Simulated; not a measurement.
# Zn2In2Cl5: properties of a relaxed candidate, part 2 of 2

Aim: for this structure of Zn2In2Cl5, compute bands, density of states and charges and repeat the electronic structure at other levels of theory.

DFT PBE, scalar-relativistic, plane waves, PAW. Earlier steps stand in the parts before.

**3. Level of theory: PBEsol**

Contents of input.yaml:

```yaml
crystal:
  lattice:
    - [3.5126212367, -6.0869792401, 0.0]
    - [3.5126212367, 6.0869792401, 0.0]
    - [0.0, 0.0, 12.3898959135]
  atoms:
    - { symbol: Zn, position: [0.1744435816, 0.1744435816, 0.0] }
    - { symbol: Zn, position: [0.8255564184, 0.8255564184, 0.0] }
    - { symbol: In, position: [0.0, 0.0, 0.6938234354] }
    - { symbol: In, position: [0.0, 0.0, 0.3061765646] }
    - { symbol: Cl, position: [0.1414465543, 0.8585534457, 0.1402560842] }
    - { symbol: Cl, position: [0.8585534457, 0.1414465543, 0.1402560842] }
    - { symbol: Cl, position: [0.8585534457, 0.1414465543, 0.8597439158] }
    - { symbol: Cl, position: [0.1414465543, 0.8585534457, 0.8597439158] }
    - { symbol: Cl, position: [0.5, 0.5, 0.0] }
basis:
  ecutwfc: 420
kpoints:
  mp_grid: { grid: [6, 6, 4] }
  band_path:
    path:
      - [[0.0, 0.0, 0.0], [-0.5, 0.5, 0.0], [-0.33325283, 0.66674717, 0.0]]
      - [[0.33325283, 0.33325283, 0.0], [0.0, 0.0, 0.0], [0.0, 0.0, 0.5], [0.33325283, 0.33325283, 0.5]]
      - [[-0.33325283, 0.66674717, 0.5], [-0.5, 0.5, 0.5], [-0.5, 0.5, 0.0]]
      - [[0.0, 0.0, 0.0], [0.0, 0.5, 0.0], [0.0, 0.5, 0.5], [0.0, 0.0, 0.5], [-0.5, 0.5, 0.5]]
    npoints: 14
hamiltonian:
  xc: pbesol
scf:
  occupations: { method: gaussian, width: 0.1 }
  n_extra_bands: 22
output:
  forces: true
  stress: true
  eigenvalues: true
  populations: true
  dos: { projected: true, de: 0.02, nscf_kmesh: { grid: [8, 8, 5] } }
  bader: true
  write_density: true
  write_potential: true
  elf: true
  volumetric_format: npy
```

Command:

```sh
$ dft run input.yaml --threads 1 --pin off --max-ram 2560MiB --backend cpu --events-out ev --progress --plain --runs-dir out
```

Log:

```text
Warning: RAYON_NUM_THREADS=1 ignored (pool sized by the plan → 1); use --threads N
scf.n_extra_bands = 22 over 43 filled bands (N_el = 85.0): the run solves 65 bands
Engine: dft, aarch64-unknown-linux-gnu
Pseudopotentials: kind: paw
Pseudopotential: Zn, paw, valence charge 12, recommended cutoff 420 eV (normal), Zn.paw
Pseudopotential: In, paw, valence charge 13, recommended cutoff 420 eV (normal), In.paw
Pseudopotential: Cl, paw, valence charge 7, recommended cutoff 420 eV (normal), Cl.paw
Functional definition: PBEsol
  exchange = pbesol_x
  correlation = pbesol_c
Crystal: 9 atoms, lattice volume = 529.823 Å³
Basis set: ecut = 420 eV, 10379 PW (Γ), exchange–correlation on 96×96×180 points (8 copies of the dense FFT grid, shifted against one another)
Bands: 65, of which v1, the nominal top of the filled ones, is band 43 counted from 1 (42 counted from 0)
Symmetry: 8 space group operations
Space group: Cmmm (ITA 65), of the structure as read, at distance tolerance 8.1e-5 Å
k-points: 39 of 144
Non-local potential: Zn, projectors of the file, l = 0: 2, l = 1: 2, l = 2: 3, l = 3: 1
Non-local potential: In, projectors of the file, l = 0: 2, l = 1: 2, l = 2: 2, l = 3: 2
Non-local potential: Cl, projectors of the file, l = 0: 2, l = 1: 2, l = 2: 2
PAW form: soft (Blöchl's): semilocal exchange-correlation on the pseudo side does not see the compensation charge
PAW frozen core: Zn, regenerated for the run's functional, and the local potential with it (the file was generated under x = pbe(κ = 0.804, μ = 0.2195149727645171), c = pbe(β = 0.06672455060314922))
PAW frozen core: In, regenerated for the run's functional, and the local potential with it (the file was generated under x = pbe(κ = 0.804, μ = 0.2195149727645171), c = pbe(β = 0.06672455060314922))
PAW frozen core: Cl, regenerated for the run's functional, and the local potential with it (the file was generated under x = pbe(κ = 0.804, μ = 0.2195149727645171), c = pbe(β = 0.06672455060314922))
PAW one-centre angular grid: Zn, 590 points (default); XC on 64 Gauss nodes
PAW one-centre angular grid: In, 590 points (default); XC on 64 Gauss nodes
PAW one-centre angular grid: Cl, 110 points (default); XC on 64 Gauss nodes
Initial density: superposition of atomic densities (neutral atoms: chi_scale 0, normalization atom), corrected by the library's trained network
Initial wavefunctions: pseudopotential atomic-orbital guess
Functional: x = pbesol(κ = 0.804, μ = 0.12345679012345678), c = pbesol(β = 0.046)
SCF iter   1: F=—  HF=-22921.062822 eV  |F-HF|=—  |Δ(HF+E_count)|=         —  Δρ=3.26e-3  dr2=1.21e-1  ethr=1.77e-3  ⟨swp⟩=7.6  Hψ=12021  notcnv=0  defer=182
preconditioner: auto → LDOS  [insulator: Δε(μ)=0.127 eV  Ē_g=13.057 eV  σ=0.100 eV  W_gap=0.63  n_scr=66 (ndim 8)  ℏωp=14.9 eV  f_vac=0.489  D(μ)=3.44/eV (n_scr^D=10)  ε∞_Penn≈2.3  β→1.0]
SCF iter   2: F=—  HF=-22921.070487 eV  |F-HF|=—  |Δ(HF+E_count)|=   7.66e-3  Δρ=3.97e-3  dr2=1.01e-1  ethr=1.42e-4  ⟨swp⟩=2.0  Hψ=4854  notcnv=0  defer=607
SCF iter   3: F=—  HF=-22921.039870 eV  |F-HF|=—  |Δ(HF+E_count)|=   3.06e-2  Δρ=7.14e-4  dr2=3.87e-3  ethr=1.19e-4  ⟨swp⟩=2.0  Hψ=3505  notcnv=0  defer=607
SCF iter   4: F=—  HF=-22921.039870 eV  |F-HF|=—  |Δ(HF+E_count)|=   3.82e-7  Δρ=4.50e-4  dr2=1.39e-3  ethr=4.56e-6  ⟨swp⟩=2.0  Hψ=3861  notcnv=0  defer=592
SCF iter   5: F=—  HF=-22921.039918 eV  |F-HF|=—  |Δ(HF+E_count)|=   4.83e-5  Δρ=2.30e-4  dr2=6.14e-4  ethr=1.63e-6  ⟨swp⟩=2.0  Hψ=3000  notcnv=0  defer=592
SCF iter   6: F=—  HF=-22921.039789 eV  |F-HF|=—  |Δ(HF+E_count)|=   1.29e-4  Δρ=1.25e-4  dr2=1.50e-4  ethr=7.23e-7  ⟨swp⟩=2.0  Hψ=2985  notcnv=0  defer=592
SCF iter   7: F=—  HF=-22921.039751 eV  |F-HF|=—  |Δ(HF+E_count)|=   3.84e-5  Δρ=4.31e-5  dr2=1.78e-5  ethr=1.76e-7  ⟨swp⟩=2.2  Hψ=2697  notcnv=0  defer=592
SCF iter   8: F=—  HF=-22921.039868 eV  |F-HF|=—  |Δ(HF+E_count)|=   1.17e-4  Δρ=1.76e-5  dr2=1.87e-6  ethr=2.10e-8  ⟨swp⟩=2.8  Hψ=3517  notcnv=0  defer=592
SCF iter   9: F=—  HF=-22921.039869 eV  |F-HF|=—  |Δ(HF+E_count)|=   9.96e-7  Δρ=5.76e-6  dr2=2.62e-7  ethr=2.20e-9  ⟨swp⟩=2.0  Hψ=2764  notcnv=0  defer=592
SCF iter  10: F=-22921.039869 eV  HF=-22921.039869 eV  |F-HF|=1.58e-8  |Δ(HF+E_count)|=   9.65e-8  Δρ=2.02e-6  dr2=2.06e-8  ethr=1.18e-10  ⟨swp⟩=18.8  Hψ=21156  notcnv=0
SCF 1 converged in 10 iterations: F = -22921.039869 eV  dr2 = 2.06e-8
NSCF: frozen V_eff on 158 k-points
NSCF: frozen V_eff on 63 k-points
WARN: The output density's exchange-correlation potential varies sharply where the density is thin. Do not read a vacuum level from v_tot or v_xc, or from such a field of the output density. On a cell that repeats whose density bears no net charge and no dipole along the vacuum's axis use v_es (v_loc + v_h of the components); under efield.dipole_correction with no amplitude use v_es + v_field, which holds any external_charges[].barrier, or the levels of the report's work_function block, which leave it out; under a non-zero efield.amplitude the vacuum is tilted and has no level; on a cell that repeats and bears such a dipole with no correction it is tilted too, and efield.dipole_correction with no amplitude gives each side of its ramp a level where efield: is served; in a cell that repeats whose density bears a net charge (total_charge, or a fill off its count) it is curved and has none; of a slab under crystal.periodic whose density bears no net charge use v_es, which has a level on each side, short of where the two are joined; of another it falls or rises all the way out and has none; of a slab beside external_charges read slab_vacuum_level instead, which it has where they leave it neutral. The grid or the basis barely resolves most such structure, and the values can differ between equally converged runs; as a rule a tighter scf.convergence.dr2_threshold does not remove it. Where the density itself ripples (under the LDA too) a higher basis.ecutwfc lessens it. The files hold the spikes' plane waves up to the density's cutoff. Files: v_tot_of_output_density and the like, and their columns of v_z.tsv (output.write_potential); v_xc_of_output_density and the like, and their columns of v_comp_z.tsv (output.write_potential_components). Measured: with its Gaussian average of σ = 0.25 Å subtracted twice, the exchange-correlation potential is over 0.1 eV at 16665 of the grid points where the equally averaged density (valence and model cores) is under 1e-3 e/Å³, and 1.32 eV at the most among them, at an averaged density of 4.3e-5 e/Å³. The input density's (outcome.potential() and, of a run that writes arrays, v_tot and v_xc) is over 0.1 eV, so measured, at 16653 points of its own thin density, 1.28 eV at the most. See output.write_potential in the manual, Limitations
SCF converged after 10 iterations
Free energy (F): -22921.039869 eV
Harris-Foulkes:  -22921.039869 eV  (|F-HF|=1.58e-8)
Internal energy: -22921.022351 eV  (E = F + TS)
E sigma→0 (E₀):  -22921.031110 eV
Entropy (-TS):   -0.017518 eV (-1.946 meV/atom)
Fermi energy:    0.261425 eV
--- Per-component energies (eV) ---
  E_band       = -721.449013
  E_kinetic    = 1537.015505
  E_local      = -15350.292672  (includes V_loc(G=0)·N_el)
  E_nonlocal   = 2115.052328
  E_hartree    = 6626.248998
  E_xc         = -1220.960415
  E_vxc        = -900.559396  (∫ρ·V_xc dr)
  E_paw        = -14952.659651  (= ΣΔE_a)
  E_vpaw       = -1375.166995  (= ΣTr[D̂ρ^β])
  E_aug_tail   = -0.000205  (compensation charges beyond the density's cutoff)
  E_ewald      = -1677.884915
  E_core_change = 2.458675  (= ΣΔE_core)
  E_smearing   = -0.017518  (= −TS)
  E_closure    = 0.000000  (closes the sum)
  Σ components = -22921.039869   (vs F -22921.039869, Δ=0.00e0)
--- Forces (eV/Å), atoms counted from 1 ---
  atom   1  Zn    -0.10157658     0.00000000     0.00000000
  atom   2  Zn     0.10157658    -0.00000000     0.00000000
  atom   3  In    -0.00000000     0.00000000     0.28426456
  atom   4  In     0.00000000    -0.00000000    -0.28426456
  atom   5  Cl    -0.00000000     0.27184283    -0.05467541
  atom   6  Cl     0.00000000    -0.27184283    -0.05467541
  atom   7  Cl     0.00000000    -0.27184283     0.05467541
  atom   8  Cl    -0.00000000     0.27184283     0.05467541
  atom   9  Cl     0.00000000    -0.00000000     0.00000000
  max |Σ_I F_I| component: 1.11e-16 eV/Å
--- Stress (GPa, compression-positive) ---
       -0.652180      -0.000000       0.000000
       -0.000000      -0.592386      -0.000000
        0.000000      -0.000000      -0.830609
  P = ⅓ Tr σ = -0.6917 GPa (-6.917 kbar)
--- Band table (eV; the first three rows and the last of 39) ---
  k-point 0: bands = ["-16.0733", "-15.5491", "-15.3877", "-15.3741", "-15.2659", "-14.6041", "-14.6040", "-14.5775", "-14.5648", "-14.5589", "-14.5577", "-14.4610", "-14.4463", "-14.2896", "-14.2389", "-7.7912", "-7.7164", "-7.6244", "-7.6098", "-7.3161", "-7.2987", "-7.2523", "-7.1832", "-7.1197", "-7.1117", "-6.0134", "-5.8632", "-5.5062", "-5.4131", "-4.3123", "-4.1138", "-3.5555", "-3.5044", "-3.4356", "-3.4272", "-3.2286", "-3.2151", "-3.0838", "-2.8122", "-2.6377", "-2.4956", "-1.6605", "0.0069", "1.8267", "2.1210", "2.4211", "2.6421", "3.0334", "3.4039", "3.6768", "3.7944", "4.2554", "4.4703", "4.5546", "4.6374", "5.5527", "5.9262", "6.0680", "6.0697", "6.1154", "6.4921", "6.6445", "6.7071", "6.7077", "6.7551"]
  k-point 1: bands = ["-16.0733", "-15.5490", "-15.3879", "-15.3740", "-15.2660", "-14.6041", "-14.6040", "-14.5774", "-14.5649", "-14.5588", "-14.5577", "-14.4593", "-14.4479", "-14.2891", "-14.2394", "-7.7912", "-7.7164", "-7.6244", "-7.6098", "-7.3160", "-7.2987", "-7.2523", "-7.1832", "-7.1197", "-7.1117", "-6.0084", "-5.8632", "-5.4981", "-5.4305", "-4.3117", "-4.1211", "-3.5552", "-3.5044", "-3.4360", "-3.4321", "-3.2283", "-3.2170", "-3.0838", "-2.8120", "-2.6377", "-2.3799", "-1.7865", "0.0135", "1.8454", "2.1006", "2.5574", "2.7334", "3.0344", "3.2657", "3.5083", "3.6673", "4.4468", "4.5602", "4.5614", "4.6066", "5.5477", "5.6076", "6.0258", "6.0321", "6.4139", "6.4214", "6.7214", "6.7621", "6.7758", "6.8984"]
  k-point 2: bands = ["-16.0733", "-15.5488", "-15.3880", "-15.3739", "-15.2661", "-14.6041", "-14.6040", "-14.5774", "-14.5649", "-14.5588", "-14.5577", "-14.4570", "-14.4502", "-14.2886", "-14.2399", "-7.7912", "-7.7164", "-7.6244", "-7.6098", "-7.3159", "-7.2987", "-7.2523", "-7.1832", "-7.1197", "-7.1117", "-6.0034", "-5.8632", "-5.4809", "-5.4569", "-4.3111", "-4.1281", "-3.5548", "-3.5044", "-3.4364", "-3.4363", "-3.2280", "-3.2188", "-3.0838", "-2.8119", "-2.6377", "-2.1582", "-2.0184", "0.0196", "1.8678", "2.0765", "2.7645", "2.9487", "3.0068", "3.0354", "3.2554", "3.6004", "4.5659", "4.5777", "4.6324", "4.6909", "5.2173", "5.6583", "5.9987", "6.0541", "6.3742", "6.4365", "6.7938", "6.8505", "6.8909", "7.1672"]
  k-point 38: bands = ["-16.0694", "-15.5305", "-15.3951", "-15.3681", "-15.2840", "-14.6040", "-14.6039", "-14.5762", "-14.5635", "-14.5588", "-14.5577", "-14.4555", "-14.4479", "-14.2961", "-14.2483", "-7.7911", "-7.7149", "-7.6191", "-7.6138", "-7.3113", "-7.2991", "-7.2503", "-7.1836", "-7.1197", "-7.1117", "-5.9749", "-5.8987", "-5.4457", "-5.4370", "-4.4103", "-4.1334", "-3.6244", "-3.4262", "-3.3987", "-3.3316", "-3.2622", "-3.2520", "-3.0314", "-2.8614", "-2.7628", "-2.0613", "-1.9875", "0.1818", "1.7843", "1.9926", "2.2824", "2.4924", "2.9661", "3.0314", "3.5320", "4.4004", "4.4042", "4.4891", "4.8718", "5.0931", "5.3278", "5.3479", "5.7615", "5.9635", "6.5513", "6.6504", "6.6591", "6.8793", "7.0507", "7.1769"]
--- Löwdin populations: 9 sites ---
  site symbol       q [e]
     0     Zn     10.9318
     1     Zn     10.9318
     2     In     12.6497
     3     In     12.6497
     4     Cl      7.4424
     5     Cl      7.4424
     6     Cl      7.4424
     7     Cl      7.4424
     8     Cl      7.6049
  spilling = 0.005443 (of n_electrons = 85.000000)
--- Bader charges: 9 sites ---
  site symbol  charge [e]  shift [e]
     0     Zn      0.8508     0.0000
     1     Zn      0.8508     0.0000
     2     In      0.6573     0.0006
     3     In      0.6573     0.0006
     4     Cl     -0.6104     0.0008
     5     Cl     -0.6104     0.0008
     6     Cl     -0.6104     0.0008
     7     Cl     -0.6104     0.0008
     8     Cl     -0.5747     0.0022
  estimated error of the sums over rays = 2.1e-4 e
```

Run time: 14 min. Hardware: 1 thread of Arm Neoverse N1, shared host; peak memory 1.9 GiB.

By site:

```csv
atom,Löwdin electrons,Bader charge (e),Bader volume (Å³)
Zn1,10.93,+0.85,16.4
Zn2,10.93,+0.85,16.4
In3,12.65,+0.66,40.9
In4,12.65,+0.66,40.9
Cl5,7.44,-0.61,34.7
Cl6,7.44,-0.61,34.7
Cl7,7.44,-0.61,34.7
Cl8,7.44,-0.61,34.7
Cl9,7.60,-0.57,35.0
```

The Löwdin counts miss 0.46 of the 85 electrons, which the atomic orbitals do not span, so they are no charges.

From bands.tsv, the levels nearest the Fermi level at the path's corners, in eV from the Fermi level:

```tsv
point	band 40	band 41	band 42	band 43	band 44	band 45	band 46	band 47
Γ	-2.90	-2.76	-1.92	-0.26	1.56	1.86	2.16	2.38
Y	-3.02	-2.66	-1.90	-0.08	1.46	1.73	1.80	2.53
C0	-2.95	-2.67	-1.90	0.07	1.07	1.26	1.62	1.88
Σ0	-2.95	-2.67	-1.90	0.07	1.07	1.26	1.62	1.88
Γ	-2.90	-2.76	-1.92	-0.26	1.56	1.86	2.16	2.38
Z	-2.90	-2.42	-2.28	-0.24	1.61	1.81	2.50	2.69
A0	-2.95	-2.33	-2.25	0.08	1.10	1.27	1.57	2.21
E0	-2.95	-2.33	-2.25	0.08	1.10	1.27	1.57	2.21
T	-3.02	-2.32	-2.25	-0.08	1.52	1.73	2.02	2.23
Y	-3.02	-2.66	-1.90	-0.08	1.46	1.73	1.80	2.53
Γ	-2.90	-2.76	-1.92	-0.26	1.56	1.86	2.16	2.38
S	-2.95	-2.68	-1.90	0.45	0.46	1.18	1.57	2.08
R	-2.95	-2.34	-2.25	0.46	0.46	1.21	1.52	2.44
Z	-2.90	-2.42	-2.28	-0.24	1.61	1.81	2.50	2.69
T	-3.02	-2.32	-2.25	-0.08	1.52	1.73	2.02	2.23
```

Counts of states by energy window (eV from the Fermi level), total and by projection:

| from | to | total | Zn 4s | Zn 3d | In 5s | In 5p | Cl 3p |
| --- | --- | --- | --- | --- | --- | --- | --- |
| -8 | -7 | 17.98 | 0.02 | 17.42 | 0.02 | 0.01 | 0.45 |
| -7 | -6 | 2.52 | 0.65 | 0.42 | 0.16 | 0.01 | 1.22 |
| -6 | -5 | 5.48 | 0.24 | 0.20 | 1.68 | 0.06 | 3.06 |
| -5 | -4 | 5.77 | 0.07 | 0.11 | 0.08 | 0.18 | 5.18 |
| -4 | -3 | 14.46 | 0.04 | 0.27 | 0.03 | 0.35 | 13.60 |
| -3 | -2 | 4.89 | 0.03 | 0.04 | 1.37 | 0.48 | 2.94 |
| -2 | -1 | 0.88 | 0.00 | 0.00 | 0.38 | 0.09 | 0.39 |
| -1 | 0 | 0.97 | 0.51 | 0.00 | 0.01 | 0.01 | 0.38 |
| 0 | 1 | 1.65 | 0.94 | 0.00 | 0.01 | 0.06 | 0.49 |
| 1 | 2 | 5.03 | 0.45 | 0.00 | 0.00 | 4.01 | 0.37 |
| 2 | 3 | 6.17 | 0.44 | 0.01 | 0.12 | 4.33 | 0.69 |
| 3 | 4 | 3.20 | 0.04 | 0.00 | 0.01 | 1.12 | 0.19 |
| 4 | 5 | 8.58 | 0.05 | 0.00 | 0.01 | 0.62 | 0.22 |
| 5 | 6 | 9.02 | 0.07 | 0.00 | 0.00 | 0.08 | 0.10 |

Below -8 eV lie 32 or so more states.

The maps below are laid out on this run's own conventional cell (a, b, c = 7.025, 12.174, 12.390 Å).

Density in a lattice plane of the grid's cell (edges 7.03 and 12.39 Å, at 0.000 of the third edge), which holds Zn and In and Cl.

Values in e/Å³, 12 rows by 6 columns:
```
 0.12  0.26  0.10  0.49  0.10  0.26
 0.10  0.03  0.01  0.01  0.01  0.03
 2.34  0.10  0.00  0.00  0.00  0.10
 8.10  0.20  0.00  0.00  0.00  0.20
 0.16  0.04  0.00  0.00  0.00  0.04
 0.02  0.01  0.00  0.00  0.00  0.01
 0.16  0.04  0.00  0.00  0.00  0.04
 8.10  0.20  0.00  0.00  0.00  0.20
 2.34  0.10  0.00  0.00  0.00  0.10
 0.10  0.03  0.01  0.01  0.01  0.03
 0.12  0.26  0.10  0.49  0.10  0.26
 0.31 44.53  0.49 -0.26  0.49 44.53
```
Columns run along the first of these edges and rows up along the second, over one cell in 6 and 12 even steps from the bottom left corner. Atoms in the plane (fractional): Zn at (0.17, 0.00), Zn at (0.83, 0.00), In at (0.00, 0.69), In at (0.00, 0.31), Cl at (0.50, 0.00).

ELF in the same plane.

Values, 12 rows by 6 columns:
```
0.13 0.16 0.22 0.86 0.22 0.16
0.07 0.04 0.01 0.17 0.01 0.04
0.22 0.21 0.01 0.00 0.01 0.21
0.01 0.32 0.38 0.00 0.38 0.32
0.58 0.74 0.30 0.00 0.30 0.74
0.05 0.02 0.00 0.00 0.00 0.02
0.58 0.74 0.30 0.00 0.30 0.74
0.01 0.32 0.38 0.00 0.38 0.32
0.22 0.21 0.01 0.00 0.01 0.21
0.07 0.04 0.01 0.17 0.01 0.04
0.13 0.16 0.22 0.86 0.22 0.16
0.30 0.00 0.37 0.18 0.37 0.00
```
Columns run along the first of these edges and rows up along the second, over one cell in 6 and 12 even steps from the bottom left corner. Atoms in the plane (fractional): Zn at (0.17, 0.00), Zn at (0.83, 0.00), In at (0.00, 0.69), In at (0.00, 0.31), Cl at (0.50, 0.00).

Both are smooth fields of the valence electrons: close to the nuclei they are not physical.

Outside the cores ELF peaks at 0.90 beside Cl, off the lines to its neighbours, 0.8 Å from Cl; 0.89 in the shell around Cl, 0.8 Å from Cl; 0.77 between the atoms, 2.0 Å from In.

**4. Comparison of the levels of theory**

| level | gap (eV) | pressure (GPa) | CPU time | against the first |
| --- | --- | --- | --- | --- |
| PBE | 0.00 | 0.0 | 13 min | × 1 |
| PBEsol | 0.00 | -0.7 | 14 min | × 1 |

All at the geometry relaxed with the first.

**5. Outcome**

What follows sums up all 2 parts.

| quantity | value |
| --- | --- |
| gap | none (metal) |
| states at the Fermi level | 3.56 per eV per cell |
| Bader charges | Zn +0.87, In +0.67, Cl -0.62 to -0.59 e |
| gap (PBEsol) | none (metal) |
| states at the Fermi level (PBEsol) | 3.55 per eV per cell |
| Bader charges (PBEsol) | Zn +0.85, In +0.66, Cl -0.61 to -0.57 e |

**Reading.** Bands cross the Fermi level: a metal at this level of theory. Of the projected weight within 0.25 eV of the Fermi level, the largest part is Zn 4s (56 %) and Cl 3p (38 %). Bader charges reach 0.9 e, so charge transfer in this metal is moderate. All levels find a metal. At this fixed cell PBEsol gives -0.7 GPa, so it would relax to a smaller volume. Spin polarisation is off in the runs that give these values; a magnetic solution could lie lower.
